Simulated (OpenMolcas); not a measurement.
# A workflow on Si, part 2 of 2

OpenMolcas 26.06. The steps go on from the part before.

## (2) The Si atom: a single-point energy at CASSCF(4,4)/cc-pVDZ (run 2)

step2.inp reads:

```
* Si CASSCF
>>> EXPORT MOLCAS_PRINT=2

&GATEWAY
 BASLIB=$CurrDir
 COORD
 1
 angstrom
 Si       0.000000       0.000000       0.000000
 BASIS=cc-pVDZ
 GROUP=NoSym

&SEWARD

&RASSCF
 FILEORB=$CurrDir/step1.RasOrb
 SPIN=3
 NACTEL=4 0 0
 INACTIVE=5
 RAS2=4
 ORBLISTING=Nothing
 ORBAPPEAR=Compact
```

The basis set cc-pVDZ is read from a file made from the Basis Set Exchange's data (not shown).

On the command line:

```sh
$ export MOLCAS_MEM=1860
$ pymolcas step2.inp > step2.log
```

Output:

```text
--- Start Module: gateway ---

                                              &GATEWAY

                       available to each process: 1.9 GB of memory, 1 thread

 Basis Set     1 Label: SI.CC-PVDZ
 Basis set is read from library:.
 basistype.tbl is not found

++    Symmetry information:
      ---------------------

                    Character Table for C1

                             E
                    a        1  x, y, xy, Rz, z, xz, Ry, yz, Rx, I
--

++    Basis set information:
      ----------------------

      Basis set label: SI.CC-PVDZ.........

      Electronic valence basis set:
      ------------------
      Associated Effective Charge  14.000000 au
      Associated Actual Charge     14.000000 au
      Nuclear Model: Point charge

      Shell  nPrim  nBasis  Cartesian Spherical Contaminant
         s      12       4        X
         p       8       3        X
         d       1       1                 X
--

++    Molecular structure info:
      -------------------------

                    ************************************************
                    **** Cartesian Coordinates / bohr, angstrom ****
                    ************************************************

     Center  Label                x              y              z                     x              y              z
        1      SI1              0.000000       0.000000       0.000000              0.000000       0.000000       0.000000
--

            Nuclear Potential Energy              0.00000000 au

--- Stop Module: gateway /rc=_RC_ALL_IS_WELL_ ---

--- Start Module: seward ---

                                              &SEWARD

                       available to each process: 1.9 GB of memory, 1 thread

               SEWARD will generate:
                  Multipole Moment integrals up to order  2
                  Kinetic Energy integrals
                  Nuclear Attraction integrals (point charge)
                  One-Electron Hamiltonian integrals
                  Velocity integrals
                  Orbital angular momentum around (  0.0000   0.0000   0.0000 )
                  Velocity quadrupole around (  0.0000   0.0000   0.0000 )
                  Two-Electron Repulsion integrals

                   Integrals are discarded if absolute value <: 1.00E-14
                   Integral cutoff threshold is set to       <: 1.00E-16

            Nuclear Potential Energy              0.00000000 au

      Basis set specifications :
      Symmetry species         a
      Basis functions           18

--- Stop Module: seward /rc=_RC_ALL_IS_WELL_ ---

--- Start Module: rasscf ---

                                              &RASSCF

                       available to each process: 1.9 GB of memory, 1 thread

      Header of the ONEINT file:
      --------------------------

      OrdInt status: non-squared

      Cartesian coordinates in angstrom:
      -----------------------------------------------------
      No.  Label        X            Y            Z
      -----------------------------------------------------
       1   SI1        0.00000000   0.00000000   0.00000000
      -----------------------------------------------------
      Nuclear repulsion energy =    0.00000000

++    Wave function specifications:
      -----------------------------

      Number of closed shell electrons          10
      Number of electrons in active shells       4
      Max number of holes in RAS1 space          0
      Max nr of electrons in RAS3 space          0
      Number of inactive orbitals                5
      Number of active orbitals                  4
      Number of secondary orbitals               9
      Spin quantum number                      1.0
      State symmetry                             1
--

++    Orbital specifications:
      -----------------------

      Symmetry species                           1
                                                 a
      Frozen orbitals                            0
      Inactive orbitals                          5
      Active orbitals                            4
      RAS1 orbitals                              0
      RAS2 orbitals                              4
      RAS3 orbitals                              0
      Secondary orbitals                         9
      Deleted orbitals                           0
      Number of basis functions                 18
--

++    CI expansion specifications:
      ----------------------------

      Number of CSFs                            15
      Number of determinants                    16
      Number of root(s) required                 1
      Root chosen for geometry opt.              1
      CI root used                               1

      highest root included in the CI            1
      max. size of the explicit Hamiltonian     15
--

++    Optimization specifications:
      ----------------------------

      RASSCF algorithm: Conventional
      Maximum number of macro iterations       200
      Maximum number of SX iterations          100
      Threshold for RASSCF energy            1.000E-08
      Threshold for max MO rotation          1.000E-01
      Threshold for max BLB element          1.000E-04
      Level shift parameter                  5.000E-01
      Make Quasi-Newton update
--

      The MO-coefficients are taken from the file:
      step1.RasOrb
      Title: RASSCF canonical orbitals for CASPT2

      Total molecular charge    0.00

      ************************************************************************************************************************
      *                                            Wave function control section                                             *
      ************************************************************************************************************************

                                         RASSCF iterations: Energy and convergence statistics
                                         ----------------------------------------------------

          iter iter root      energy       change     param      element    value   shift minimum  type update hh:mm:ss
 Nr of preliminary CI iterations:   1
        1   1    3    1  -288.85363390    0.00E+00   2.94E-01*   6  14 1 -1.29E-02*  0.00   0.00    SX    NO    0:00:00
        2   1    4    1  -288.85902634   -5.39E-03*  7.29E-02    6  14 1 -1.16E-02*  0.00   0.00    SX    NO    0:00:00
        3   1    4    1  -288.85958328   -5.57E-04*  2.72E-02    6  14 1 -3.39E-03*  0.00   0.00    SX    NO    0:00:00
        4   1    4    1  -288.85966112   -7.78E-05* -1.08E-02    6  10 1  1.18E-03*  0.00   0.00    SX    NO    0:00:00
        5   1    3    1  -288.85967316   -1.20E-05* -7.19E-03    6  10 1  5.08E-04*  0.00   1.68    LS   YES    0:00:00
        6   1    3    1  -288.85967549   -2.33E-06*  2.35E-04    6  14 1  2.39E-04*  0.00   1.02    QN   YES    0:00:00
        7   1    3    1  -288.85967553   -4.02E-08*  4.75E-05    6  14 1  6.12E-05   0.00   1.32    QN   YES    0:00:00
        8   1    2    1  -288.85967553   -2.59E-09  -8.54E-07    6  10 1 -6.77E-07   0.00   1.00    QN   YES    0:00:00
      Convergence after  8 iterations
        9   1    2    1  -288.85967553   -1.48E-12  -8.54E-07    6  10 1 -1.56E-07   0.00   1.00    QN   YES    0:00:00

      ************************************************************************************************************************
                                                      Wave function printout:
                       occupation of active orbitals, and spin coupling of open shells (u,d: Spin up or down)
      ************************************************************************************************************************

      Note: transformation to natural orbitals
      has been made, which may change the order of the CSFs.

      printout of CI-coefficients larger than  0.05 for root  1
      energy=    -288.859676
      conf/sym  1111     Coeff  Weight
             1  2uu0  -0.99005 0.98019
            15  0uu2   0.14075 0.01981

      Natural orbitals and occupation numbers for root  1
      sym 1:   1.960381   1.000000   1.000000   0.039619

      ************************************************************************************************************************
      *                                                    Final results                                                     *
      ************************************************************************************************************************

++    Final optimization conditions:
      ------------------------------

      Average CI energy                            -288.85967553
      RASSCF energy for state  1                   -288.85967553
      Super-CI energy                                -0.00000000
      RASSCF energy change                           -0.00000000
      Max change in MO coefficients              -2.106E-06
      Max non-diagonal density matrix element    -8.537E-07
      Maximum BLB matrix element                 -1.557E-07
      (orbital pair   6,  10 in symmetry   1)
      Norm of electronic gradient            1.874E-07
--

      Final state energy(ies):
      ------------------------

::    RASSCF root number  1 Total energy:   -288.85967553
      Von Neumann Entropy (Root   1) =  1.14037

      Mulliken population analysis for root number:  1
      -----------------------------------------------

++    Molecular charges:
      ------------------

      Mulliken charges per centre
      ---------------------------

                SI1
      Total   14.0000

      N-E     -0.0000

      Total electronic charge=   14.000000

      Total            charge=   -0.000000
--

      Expectation values of various properties for root number:  1
      -----------------------------------------------------------

++    Molecular properties:
      ---------------------

      Charge (e):
                      =   -0.0000
      Dipole Moment (debye):
      Origin of the operator (angstrom)=    0.0000    0.0000    0.0000
                   X= -1.2889E-13               Y=  3.2131E-14               Z=  2.5045E-14           Total=  1.3518E-13
      Quadrupole Moment (debye*angstrom):
      Origin of the operator (angstrom)=    0.0000    0.0000    0.0000
                  XX= -1.5672E+01              XY= -5.1398E-01              XZ=  3.5735E-02              YY= -1.1351E+01
                  YZ= -3.0460E-01              ZZ= -1.5711E+01
      In traceless form (debye*angstrom)
                  XX= -2.1409E+00              XY= -7.7097E-01              XZ=  5.3603E-02              YY=  4.3404E+00
                  YZ= -4.5691E-01              ZZ= -2.1996E+00
--

      Mulliken spin population analysis for root number:  1
      ---------------------------------------------------

++    Molecular charges:
      ------------------

      Mulliken spin population per centre
      ---------------------------

                SI1
      Total    2.0000

      Total electronic spin=    2.000000
--

      Average orbitals are written to the RASORB file
      Natural orbitals for root   1 are written to the RASORB.1 file
      Spin density orbitals for root   1 are written to the SPDORB.1 file

--- Stop Module: rasscf /rc=_RC_ALL_IS_WELL_ ---

.##################.
.# Happy landing! #.
.##################.

    Timing: Wall=1.91 User=1.53 System=0.38
```

Wall time 2.2 s (1 thread of Intel Xeon Platinum 8259CL at 2.50GHz (Skylake/Cascade Lake), shared host); peak memory 0.37 GiB.

Runs 3 to 5 aren't shown in full; the table further down has their settings and results.

## (3) The Si atom: a single-point energy at PC-NEVPT2(4,4)/cc-pVDZ (run 6)

step6.input reads:

```
* Si NEVPT2

&GATEWAY
  BASLIB=$CurrDir
  COORD
  1
  angstrom
  Si       0.000000       0.000000       0.000000
  BASIS=cc-pVDZ
  GROUP=NoSym

&SEWARD

&RASSCF
  FILEORB=$CurrDir/step2.RasOrb
  SPIN=3
  NACTEL=4 0 0
  INACTIVE=5
  RAS2=4
  ORBLISTING=Nothing
  ORBAPPEAR=Compact

&CASPT2
  PC-NEVPT2
  FROZEN=5
```

The basis set cc-pVDZ is read from a file made from the Basis Set Exchange's data (not shown).

Run the same way, it converges to -288.90114 Eh (log not shown).

Runs 7 to 8 aren't shown in full; the table further down has their settings and results.

## (4) The Si atom: a single-point energy at MRCI(4,4)/cc-pVDZ (run 9)

step9.inp reads:

```
&GATEWAY
 BasLib = $CurrDir
 Coord
 1
 angstrom
 Si       0.000000       0.000000       0.000000
 Basis = cc-pVDZ
 Group = NoSym

&SEWARD

&RASSCF
 FileOrb = $CurrDir/step2.RasOrb
 Spin = 3
 Nactel = 4 0 0
 Inactive = 5
 Ras2 = 4
 OrbListing = Nothing
 OrbAppear = Compact

&MOTRA
 LumOrb
 Frozen = 5

&GUGA
 Electrons = 4
 Spin = 3
 Inactive = 0
 Active = 4
 CIAll = 1

&MRCI
 SDCI
```

The basis set cc-pVDZ is read from a file made from the Basis Set Exchange's data (not shown).

Run the same way, it converges to -288.91462 Eh (log not shown).

## (5) All runs side by side

| run | level | active rule | inactive | energy (Eh) | dipole moment (D) of the reference | wall time |
| --- | --- | --- | --- | --- | --- | --- |
| 1 | ROHF/cc-pVDZ | – | – | -288.846437 | 0.00 | 3.3 s |
| 2 | CASSCF(4,4)/cc-pVDZ | full valence | 5 | -288.859676 | 0.00 | 2.2 s |
| 3 | CASPT2(4,4)/cc-pVDZ | full valence | 5 | -288.897904 | 0.00 | 2.4 s |
| 4 | CASPT2[IPEA 0](4,4)/cc-pVDZ | full valence | 5 | -288.905684 | 0.00 | 2.2 s |
| 5 | SC-NEVPT2(4,4)/cc-pVDZ | full valence | 5 | -288.900983 | 0.00 | 2.4 s |
| 6 | PC-NEVPT2(4,4)/cc-pVDZ | full valence | 5 | -288.901135 | 0.00 | 2.2 s |
| 7 | MC-PDFT[tPBE](4,4)/cc-pVDZ | full valence | 5 | -289.213454 | 0.00 | 2.7 s |
| 8 | MC-PDFT[ftPBE](4,4)/cc-pVDZ | full valence | 5 | -289.278672 | 0.00 | 2.8 s |
| 9 | MRCI(4,4)/cc-pVDZ | full valence | 5 | -288.914623 | 0.00 | 2.3 s |

## (6) Results

The summary covers parts 1 to 2.

| quantity | value |
| --- | --- |
| Si atom, run 9: total energy | -288.91462 Eh |
| Si atom, run 9: dipole moment (CASSCF density) | 0.00 D |

What this shows: Below the ROHF energy at the same shape and in the same basis (cc-pVDZ): CASSCF(4,4) -13.2 mEh; CASPT2(4,4) -51.5 mEh; CASPT2[IPEA 0](4,4) -59.2 mEh; SC-NEVPT2(4,4) -54.5 mEh; PC-NEVPT2(4,4) -54.7 mEh; MRCI(4,4) -68.2 mEh. Active-space methods hold only the correlation inside their space unless a perturbation or CI step follows. All runs together took 23 s, the longest 3.3 s.
